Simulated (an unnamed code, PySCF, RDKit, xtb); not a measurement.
# GeSiH5OF: a search for the lowest isomer

Given the formula GeSiH5OF and nothing else, which arrangement of the atoms is the most stable in the gas at 298.15 K, and what are its properties?

Plan: many cheap relaxations first (GFN2-xTB), then density-functional screening, relaxation at B3LYP/6-31G*, vibrations and a final energy. The numbers are computed, not measured.

7 further runs of the same task are left out: 7 set aside as unsound or not needed.

### 1 Candidates

All bonding patterns within simple valence rules are listed by program: one Lewis structure each, at most two rings and one unusual centre or charged pair. O–O, O–halogen and N–halogen bonds and N–N–N chains are not drawn. That gives 14 candidates.

| label | SMILES | spin |
| --- | --- | --- |
| c082 | [F][GeH2][OH+][SiH2-] | singlet |
| c085 | [OH2+][Si-](F)[GeH3] | singlet |
| c097 | F[SiH-][OH+][GeH3] | singlet |
| c101 | [OH2+][GeH-][SiH2]F | singlet |
| c118 | [OH][GeH2][SiH2]F | singlet |
| c211 | [OH2+][SiH-][GeH2][F] | singlet |
| c243 | [OH2+][Ge-]([F])[SiH3] | singlet |
| c325 | O[Si@H](F)[GeH3] | singlet |
| c335 | [OH][Ge@H]([F])[SiH3] | singlet |
| c413 | [F][GeH2][O][SiH3] | singlet |
| c444 | [F][GeH-][OH+][SiH3] | singlet |
| c487 | F[SiH2][OH+][GeH2-] | singlet |
| c493 | F[SiH2][O][GeH3] | singlet |
| c948 | O[SiH2][GeH2][F] | singlet |

Candidates are built by distance geometry, with a force field where one applies, in up to four conformers (letters a to d). 6 starts with atoms placed at random are added, to find patterns that the rules miss.

### 2 First filter: tight binding

All 32 starts are relaxed the same way. One of them, c444a (enumerated, embedded by distance geometry and UFF), in full:

start.xyz reads:

```xyz
9
c444a
F     -0.914091     2.407594     0.982732
Ge     0.379815     1.445570     0.339219
O      1.690648     1.377538     1.570848
Si     2.724452     0.125094     1.015419
H      0.934805     2.065829    -0.971573
H      2.228141     2.196830     1.417959
H      2.053306    -1.167501     1.006798
H      3.888434    -0.025767     1.953341
H      3.309713     0.412676    -0.261188
```

Launch:

```
$ xtb start.xyz --gfn 2 --opt
```

The program printed, cut to the lines that bear on the results:

```text
* xtb version 6.7.1
[...]
          :  # basis functions                  33          :
[...]
          :  # electrons                        26          :
[...]
          :  Hamiltonian                  GFN2-xTB          :
[...]
          :  net charge                          0          :
          :  unpaired electrons                  0          :
[...]
   *** convergence criteria satisfied after 16 iterations ***
[...]
   *** GEOMETRY OPTIMIZATION CONVERGED AFTER 65 ITERATIONS ***
[...]
   *** convergence criteria satisfied after 3 iterations ***
[...]
         ::                     SUMMARY                     ::
         :::::::::::::::::::::::::::::::::::::::::::::::::::::
         :: total energy             -15.137660504248 Eh    ::
         :: gradient norm              0.000653523429 Eh/a0 ::
         :: HOMO-LUMO gap              3.664594882807 eV    ::
         ::.................................................::
         :: SCC energy               -15.196470306350 Eh    ::
         :: -> isotropic ES            0.036909940885 Eh    ::
         :: -> anisotropic ES          0.001981206760 Eh    ::
         :: -> anisotropic XC         -0.000642161533 Eh    ::
         :: -> dispersion             -0.005268571260 Eh    ::
         :: repulsion energy           0.058809802102 Eh    ::
         :: add. restraining           0.000000000000 Eh    ::
         :: total charge               0.000000000000 e     ::
         :::::::::::::::::::::::::::::::::::::::::::::::::::::
[...]
        13        2.0000           -0.3684866             -10.0270 (HOMO)
        14                         -0.2338152              -6.3624 (LUMO)
[...]
          | TOTAL ENERGY              -15.137660504248 Eh   |
          | GRADIENT NORM               0.000653523429 Eh/α |
          | HOMO-LUMO GAP               3.664594882807 eV   |
           -------------------------------------------------
[...]
```

### 3 The minima found

32 of the 32 relaxations converged; 6 ended on a minimum already found. 26 distinct structures remain, the lowest 22 here:

| label | start | SMILES after | spin | energy (kcal/mol) | note |
| --- | --- | --- | --- | --- | --- |
| c197 | random | [F][Ge][O][SiH3].[H][H] ‡ | singlet | -7.8 | fell apart |
| c493b | drawn | F[SiH2][O][GeH3] | singlet | 0.0 |  |
| c493a | drawn | F[SiH2][O][GeH3] | singlet | 0.1 |  |
| c444a | drawn | [F][GeH].[OH][SiH3] ‡ | singlet | 4.0 | loosely bound |
| c413b | drawn | [F][GeH2][O][SiH3] | singlet | 9.0 |  |
| c413a | drawn | [F][GeH2][O][SiH3] | singlet | 9.1 |  |
| c487a | drawn | [GeH2].[OH][SiH2][F] ‡ | singlet | 15.8 | loosely bound |
| c325a | drawn | O[Si@H](F)[GeH3] | singlet | 16.0 |  |
| c487b | drawn | [GeH2].[OH][SiH2][F] ‡ | singlet | 16.2 | loosely bound |
| c033 | random | [F][SiH3].[H][H].[O][Ge] ‡ | singlet | 22.9 | fell apart |
| c948a | drawn | O[SiH2][GeH2][F] | singlet | 22.9 |  |
| c948b | drawn | O[SiH2][GeH2][F] | singlet | 23.6 |  |
| c082a | drawn | O[SiH2][GeH2][F] | singlet | 24.3 | bonds changed |
| c118b | drawn | [OH][GeH2][SiH2]F | singlet | 27.2 |  |
| c118a | drawn | [OH][GeH2][SiH2]F | singlet | 28.6 |  |
| c951 | random | [F][GeH].[H][H].[O][SiH2] ‡ | singlet | 31.1 | fell apart |
| c335a | drawn | [OH][Ge@H]([F])[SiH3] | singlet | 35.0 |  |
| c928 | random | [H][H].[OH][Ge][SiH2][F] ‡ | singlet | 44.1 | fell apart |
| c243a | drawn and random | [F][Ge][SiH3].[OH2] ‡ | singlet | 45.7 | loosely bound |
| c101a | drawn | [F][SiH2][GeH].[OH2] ‡ | singlet | 50.1 | loosely bound |
| c371 | random | [F][SiH2][GeH].[OH2] ‡ | singlet | 51.2 | loosely bound |
| c101b | drawn | [F][SiH2][GeH].[OH2] ‡ | singlet | 51.3 | loosely bound |

‡ marks the bonded skeleton alone, with all bonds drawn single: no Lewis structure was assigned that passes a check against the bond lengths.

### 4 Second filter: single points

A choice of the minima (the low ones first, few conformers of a pattern, up to a cap) and the lowest that fell apart get a single point at r2SCAN-D4/def2-SVP on the tight-binding geometry, and one at HF/STO-3G for comparison. The lowest singlets are also tried as triplets at the same geometry (label ending in t). Within 40 kcal/mol but not screened, among others: c082a. The first, c493b:

input.yaml reads:

```yaml
crystal:
  periodic: [false, false, false]
  atoms:
    - {symbol: F, position_ang: [0.260860, -0.101880, 3.315787]}
    - {symbol: Ge, position_ang: [-0.004941, 1.740359, 0.085438]}
    - {symbol: O, position_ang: [0.058541, 0.123019, 0.727908]}
    - {symbol: Si, position_ang: [-0.180145, -0.868361, 1.974914]}
    - {symbol: H, position_ang: [0.748251, -1.964834, 1.786578]}
    - {symbol: H, position_ang: [-1.592368, -1.153579, 2.150855]}
    - {symbol: H, position_ang: [0.856585, 1.644744, -1.134577]}
    - {symbol: H, position_ang: [0.533588, 2.671964, 1.127360]}
    - {symbol: H, position_ang: [-1.445314, 2.011302, -0.235275]}
basis:
  gaussian: {orbitals: def2-SVP}
hamiltonian: {xc: r2scan, dispersion: d4}
scf: {lower_state_search: off}
output: {orbitals: {seedname: orbitals}}
```

Launch:

```
$ dft run input.yaml --threads 1 --pin off --max-ram 2610MiB --events-out events.jsonl --progress --plain --runs-dir runs
```

The program printed, cut to the lines that bear on the results:

```text
Warning: RAYON_NUM_THREADS=1 ignored (pool sized by the plan → 1); use --threads N
Functional definition: r2SCAN
  name "r2SCAN"
[...]
1128 factors; their error is unknown
[...]
mean field -69227.58511298 eV, -2544.0668287595 hartree, gradient 8.5e-7 eV, S^2 0.000000; 0 other end points of the search recorded, 0 dependent functions left out
reference -69227.58512365 eV, -2544.0668291515 hartree; 34, 34 occupied and 69, 69 virtual orbitals, 1128 factors
Total energy: -69227.62677893 eV, -2544.0683599549 hartree
Checks for a lower state left out: stability, starts, cluster_reference, orbital_swaps, neighbouring_geometries, increment
```

It took 1.6 s on 1 thread of Intel Xeon 6975P-C (Granite Rapids), shared host.

Relative energies in kcal/mol, each column from its lowest structure that stays in one piece:

| label | SMILES | spin | GFN2-xTB | HF/STO-3G | r2SCAN-D4/def2-SVP |
| --- | --- | --- | --- | --- | --- |
| c493b | F[SiH2][O][GeH3] | singlet | 0.0 | 0.0 | 0.0 |
| c493a | F[SiH2][O][GeH3] | singlet | 0.1 | 1.0 | 0.2 |
| c325a | O[Si@H](F)[GeH3] | singlet | 16.0 | 4.1 | 7.2 |
| c413b | [F][GeH2][O][SiH3] | singlet | 9.0 | 9.6 | 16.9 |
| c413a | [F][GeH2][O][SiH3] | singlet | 9.1 | 10.6 | 17.2 |
| c118a | [OH][GeH2][SiH2]F | singlet | 28.6 | 16.2 | 29.3 |
| c118b | [OH][GeH2][SiH2]F | singlet | 27.2 | 18.0 | 29.4 |
| c948a | O[SiH2][GeH2][F] | singlet | 22.9 | 26.9 | 29.9 |
| c948b | O[SiH2][GeH2][F] | singlet | 23.6 | 25.2 | 30.7 |
| c197 | [F][Ge][O][SiH3].[H][H] ‡ | singlet | -7.8 | 61.9 | 32.4 |
| c335a | [OH][Ge@H]([F])[SiH3] | singlet | 35.0 | 24.1 | 36.5 |
| c487a | [GeH2].[OH][SiH2][F] ‡ | singlet | 15.8 | 77.4 | 38.7 |
| c487b | [GeH2].[OH][SiH2][F] ‡ | singlet | 16.2 | 79.8 | 40.6 |
| c444a | [F][GeH].[OH][SiH3] ‡ | singlet | 4.0 | 72.1 | 45.0 |
| c325at | O[Si@H](F)[GeH3] | triplet | – | – | 151.1 |
| c493bt | F[SiH2][O][GeH3] | triplet | – | – | 158.8 |

‡ marks the bonded skeleton alone, with all bonds drawn single: no Lewis structure was assigned that passes a check against the bond lengths.

Measured from c493b, GFN2-xTB misplaces c444a by 41 kcal/mol against r2SCAN-D4/def2-SVP, so minima dropped on its energies alone could hide the lowest isomer.

### 5 Refinement at B3LYP/6-31G*

5 candidates are relaxed at B3LYP/6-31G* (chosen among the lowest in one piece). The first, c493b:

input.yaml, as its differences from that of step 4:

```diff
@@ -13,5 +13,5 @@
 basis:
-  gaussian: {orbitals: def2-SVP}
-hamiltonian: {xc: r2scan, dispersion: d4}
-scf: {lower_state_search: off}
-output: {orbitals: {seedname: orbitals}}
+  gaussian: {orbitals: 6-31G_st_-spherical.json}
+hamiltonian: {xc: {name: B3LYP}}
+scf: {lower_state_search: "off"}
+relax: {f_tol: 0.003}
```

The basis set 6-31G* is read from a file made from the Basis Set Exchange's data (not shown).

Launch:

```
$ dft run input.yaml --threads 1 --pin off --max-ram 2610MiB --events-out events.jsonl --progress --plain --runs-dir runs
```

The program printed:

```text
Warning: RAYON_NUM_THREADS=1 ignored (pool sized by the plan → 1); use --threads N
The last accepted step is kept in runs//last_step.txt (removed where the run ends without a failure and the disk answers)
Functional definition: B3LYP
  name "B3LYP"
  parameter a0 = 0.2
  parameter ax = 0.72
  parameter ac = 0.81
  exchange = (1 - a0 - ax)*slater_x + ax*b88_x + a0*exact_x
  correlation = (1 - ac)*vwn_rpa_c + ac*lyp_c
these checks for a lower state are left out or cut short: stability, starts, cluster_reference, orbital_swaps, neighbouring_geometries, increment
960 factors; integrals over basis functions are off by at most 5.8e-4 eV
mean field evaluation 1: about -69231.2529 eV, gradient 6.1e1 eV
mean field evaluation 2: about -69214.9900 eV, gradient 1.1e2 eV
mean field evaluation 4: about -69237.1320 eV, gradient 6.7e0 eV
mean field evaluation 8: about -69237.2306 eV, gradient 6.7e-2 eV
mean field evaluation 16: about -69237.2306 eV, gradient 8.0e-6 eV
mean field -69237.23064672 eV, -2544.4212955866 hartree, gradient 8.0e-6 eV, S^2 0.000000; 0 other end points of the search recorded, 0 dependent functions left out
the calculation of the forces begins
reference -69237.23091516 eV, -2544.4213054516 hartree; 34, 34 occupied and 54, 54 virtual orbitals, 960 factors
relax step   1: F+E_penalty+E_count = -69237.23064672 eV  Δ(F+E_penalty+E_count) = +0.000e0 eV  max|allowed force component| = 1.157e0 eV/Å  Δτ_max = 0.0000 Å  (13 SCF iters, accepted)
these checks for a lower state are left out or cut short: stability, starts, cluster_reference, orbital_swaps, neighbouring_geometries, increment
960 factors; integrals over basis functions are off by at most 5.9e-4 eV
mean field -69237.40517894 eV, -2544.4277095272 hartree, gradient 9.4e-7 eV, S^2 0.000000; 0 other end points of the search recorded, 0 dependent functions left out
the calculation of the forces begins
reference -69237.40544882 eV, -2544.4277194452 hartree; 34, 34 occupied and 54, 54 virtual orbitals, 960 factors
relax step   2: F+E_penalty+E_count = -69237.40517894 eV  Δ(F+E_penalty+E_count) = -1.745e-1 eV  max|allowed force component| = 4.904e-1 eV/Å  Δτ_max = 0.1158 Å  (21 SCF iters, accepted)
these checks for a lower state are left out or cut short: stability, starts, cluster_reference, orbital_swaps, neighbouring_geometries, increment
960 factors; integrals over basis functions are off by at most 6.0e-4 eV
mean field -69237.41841150 eV, -2544.4281958149 hartree, gradient 9.9e-7 eV, S^2 0.000000; 0 other end points of the search recorded, 0 dependent functions left out
the calculation of the forces begins
reference -69237.41868186 eV, -2544.4282057503 hartree; 34, 34 occupied and 54, 54 virtual orbitals, 960 factors
relax step   3: F+E_penalty+E_count = -69237.41841150 eV  Δ(F+E_penalty+E_count) = -1.323e-2 eV  max|allowed force component| = 1.858e-1 eV/Å  Δτ_max = 0.0241 Å  (21 SCF iters, accepted)
[... from here on, the SCF cycles and remarks between the steps are left out ...]
relax step   4: F+E_penalty+E_count = -69237.43647616 eV  Δ(F+E_penalty+E_count) = -1.806e-2 eV  max|allowed force component| = 1.387e-1 eV/Å  Δτ_max = 0.1355 Å  (20 SCF iters, accepted)
relax step   5: F+E_penalty+E_count = -69237.42842132 eV  Δ(F+E_penalty+E_count) = +8.055e-3 eV  max|allowed force component| = 4.743e-1 eV/Å  Δτ_max = 0.1981 Å  (18 SCF iters, rejected (line search))
relax step   6: F+E_penalty+E_count = -69237.44362344 eV  Δ(F+E_penalty+E_count) = -7.147e-3 eV  max|allowed force component| = 2.377e-1 eV/Å  Δτ_max = 0.0991 Å  (20 SCF iters, accepted)
relax step   7: F+E_penalty+E_count = -69237.44687066 eV  Δ(F+E_penalty+E_count) = -3.247e-3 eV  max|allowed force component| = 7.026e-2 eV/Å  Δτ_max = 0.0969 Å  (20 SCF iters, accepted)
relax step   8: F+E_penalty+E_count = -69237.44607581 eV  Δ(F+E_penalty+E_count) = +7.948e-4 eV  max|allowed force component| = 1.669e-1 eV/Å  Δτ_max = 0.0523 Å  (20 SCF iters, rejected (line search))
relax step   9: F+E_penalty+E_count = -69237.44867817 eV  Δ(F+E_penalty+E_count) = -1.808e-3 eV  max|allowed force component| = 3.157e-2 eV/Å  Δτ_max = 0.0261 Å  (21 SCF iters, accepted)
relax step  10: F+E_penalty+E_count = -69237.45118326 eV  Δ(F+E_penalty+E_count) = -2.505e-3 eV  max|allowed force component| = 6.250e-2 eV/Å  Δτ_max = 0.0729 Å  (20 SCF iters, accepted)
relax step  11: F+E_penalty+E_count = -69237.45214698 eV  Δ(F+E_penalty+E_count) = -9.637e-4 eV  max|allowed force component| = 9.715e-2 eV/Å  Δτ_max = 0.0578 Å  (20 SCF iters, accepted)
relax step  12: F+E_penalty+E_count = -69237.45285929 eV  Δ(F+E_penalty+E_count) = -7.123e-4 eV  max|allowed force component| = 8.782e-2 eV/Å  Δτ_max = 0.0328 Å  (20 SCF iters, accepted)
relax step  13: F+E_penalty+E_count = -69237.45361581 eV  Δ(F+E_penalty+E_count) = -7.565e-4 eV  max|allowed force component| = 5.838e-2 eV/Å  Δτ_max = 0.0476 Å  (20 SCF iters, accepted)
relax step  14: F+E_penalty+E_count = -69237.45399637 eV  Δ(F+E_penalty+E_count) = -3.806e-4 eV  max|allowed force component| = 4.492e-2 eV/Å  Δτ_max = 0.0463 Å  (20 SCF iters, accepted)
relax step  15: F+E_penalty+E_count = -69237.45446419 eV  Δ(F+E_penalty+E_count) = -4.678e-4 eV  max|allowed force component| = 7.404e-2 eV/Å  Δτ_max = 0.0602 Å  (20 SCF iters, accepted)
relax step  16: F+E_penalty+E_count = -69237.45484154 eV  Δ(F+E_penalty+E_count) = -3.773e-4 eV  max|allowed force component| = 8.154e-2 eV/Å  Δτ_max = 0.0233 Å  (21 SCF iters, accepted)
relax step  17: F+E_penalty+E_count = -69237.45542785 eV  Δ(F+E_penalty+E_count) = -5.863e-4 eV  max|allowed force component| = 9.127e-2 eV/Å  Δτ_max = 0.0464 Å  (20 SCF iters, accepted)
relax step  18: F+E_penalty+E_count = -69237.45574265 eV  Δ(F+E_penalty+E_count) = -3.148e-4 eV  max|allowed force component| = 1.013e-1 eV/Å  Δτ_max = 0.0488 Å  (20 SCF iters, accepted)
relax step  19: F+E_penalty+E_count = -69237.45595416 eV  Δ(F+E_penalty+E_count) = -2.115e-4 eV  max|allowed force component| = 8.809e-2 eV/Å  Δτ_max = 0.0256 Å  (21 SCF iters, accepted)
relax step  20: F+E_penalty+E_count = -69237.45615977 eV  Δ(F+E_penalty+E_count) = -2.056e-4 eV  max|allowed force component| = 5.867e-2 eV/Å  Δτ_max = 0.0227 Å  (21 SCF iters, accepted)
relax step  21: F+E_penalty+E_count = -69237.45638693 eV  Δ(F+E_penalty+E_count) = -2.272e-4 eV  max|allowed force component| = 2.066e-2 eV/Å  Δτ_max = 0.0350 Å  (21 SCF iters, accepted)
relax step  22: F+E_penalty+E_count = -69237.45644686 eV  Δ(F+E_penalty+E_count) = -5.993e-5 eV  max|allowed force component| = 1.494e-2 eV/Å  Δτ_max = 0.0196 Å  (21 SCF iters, accepted)
relax step  23: F+E_penalty+E_count = -69237.45646437 eV  Δ(F+E_penalty+E_count) = -1.751e-5 eV  max|allowed force component| = 1.149e-2 eV/Å  Δτ_max = 0.0106 Å  (13 SCF iters, accepted)
relax step  24: F+E_penalty+E_count = -69237.45647463 eV  Δ(F+E_penalty+E_count) = -1.026e-5 eV  max|allowed force component| = 4.318e-3 eV/Å  Δτ_max = 0.0052 Å  (13 SCF iters, accepted)
relax step  25: F+E_penalty+E_count = -69237.45648115 eV  Δ(F+E_penalty+E_count) = -6.524e-6 eV  max|allowed force component| = 4.539e-3 eV/Å  Δτ_max = 0.0035 Å  (12 SCF iters, accepted)
relax step  26: F+E_penalty+E_count = -69237.45648362 eV  Δ(F+E_penalty+E_count) = -2.468e-6 eV  max|allowed force component| = 5.746e-3 eV/Å  Δτ_max = 0.0022 Å  (12 SCF iters, accepted)
relax step  27: F+E_penalty+E_count = -69237.45648519 eV  Δ(F+E_penalty+E_count) = -1.566e-6 eV  max|allowed force component| = 3.631e-3 eV/Å  Δτ_max = 0.0011 Å  (12 SCF iters, accepted)
these checks for a lower state are left out or cut short: stability, starts, cluster_reference, orbital_swaps, neighbouring_geometries, increment
960 factors; integrals over basis functions are off by at most 5.8e-4 eV
mean field -69237.45648642 eV, -2544.4295950424 hartree, gradient 2.4e-6 eV, S^2 0.000000; 0 other end points of the search recorded, 0 dependent functions left out
the calculation of the forces begins
reference -69237.45675758 eV, -2544.4296050074 hartree; 34, 34 occupied and 54, 54 virtual orbitals, 960 factors
relax step  28: F+E_penalty+E_count = -69237.45648642 eV  Δ(F+E_penalty+E_count) = -1.234e-6 eV  max|allowed force component| = 1.280e-3 eV/Å  Δτ_max = 0.0013 Å  (12 SCF iters, accepted)
Total energy: -69237.45675758 eV, -2544.4296050074 hartree
Atom 0 at    -0.111537    -0.080893     3.361980 Å, force    -0.000500    -0.000377     0.000835 eV/Å
Atom 1 at     0.046585     1.723964     0.138554 Å, force    -0.000428     0.000394    -0.000718 eV/Å
Atom 2 at     0.530184     0.103251     0.776525 Å, force     0.000328    -0.001134    -0.001280 eV/Å
Atom 3 at    -0.135713    -0.840643     1.937036 Å, force    -0.000268     0.000001    -0.000009 eV/Å
Atom 4 at     0.682181    -2.068544     2.049247 Å, force     0.000061    -0.000154     0.000329 eV/Å
Atom 5 at    -1.560189    -1.137819     1.637810 Å, force     0.000660     0.000350     0.000379 eV/Å
Atom 6 at     0.441418     1.713379    -1.351831 Å, force    -0.000350     0.000357     0.000966 eV/Å
Atom 7 at     0.823901     2.798048     0.929402 Å, force    -0.000167     0.000322    -0.000116 eV/Å
Atom 8 at    -1.481773     1.891991     0.320264 Å, force     0.000664     0.000241    -0.000385 eV/Å
Dipole moment:    -0.134125     0.180533    -0.298617 e Å
Checks for a lower state left out: stability, starts, cluster_reference, orbital_swaps, neighbouring_geometries, increment
```

Run time: 65 s. Hardware: 1 thread of Intel Xeon 6975P-C (Granite Rapids), shared host.

Energy change by step (eV): 0.0000, -0.1745, -0.1878, -0.2058, -0.1978, -0.2130, -0.2162, -0.2154, -0.2180, -0.2205, -0.2215, -0.2222, -0.2230, -0.2233, -0.2238, -0.2242, -0.2248, -0.2251, -0.2253, -0.2255, -0.2257, -0.2258, -0.2258, -0.2258, -0.2258, -0.2258, -0.2258, -0.2258.

After the run. Bond lengths: Ge2–O3 1.808 Å, F1–Si4 1.615 Å, O3–Si4 1.637 Å, Si4–H5 1.480 Å, Si4–H6 1.486 Å, Ge2–H7 1.542 Å, Ge2–H8 1.544 Å, Ge2–H9 1.548 Å. Some angles: Ge2–O3–Si4 131.2°, F1–Si4–O3 110.4°, O3–Ge2–H7 105.5°, O3–Ge2–H8 108.0°, O3–Ge2–H9 108.7°, F1–Si4–H5 108.4°, F1–Si4–H6 106.6°, O3–Si4–H5 107.9°, O3–Si4–H6 111.3°, H7–Ge2–H8 111.8°.

(Part 1 of 3 ends here.)
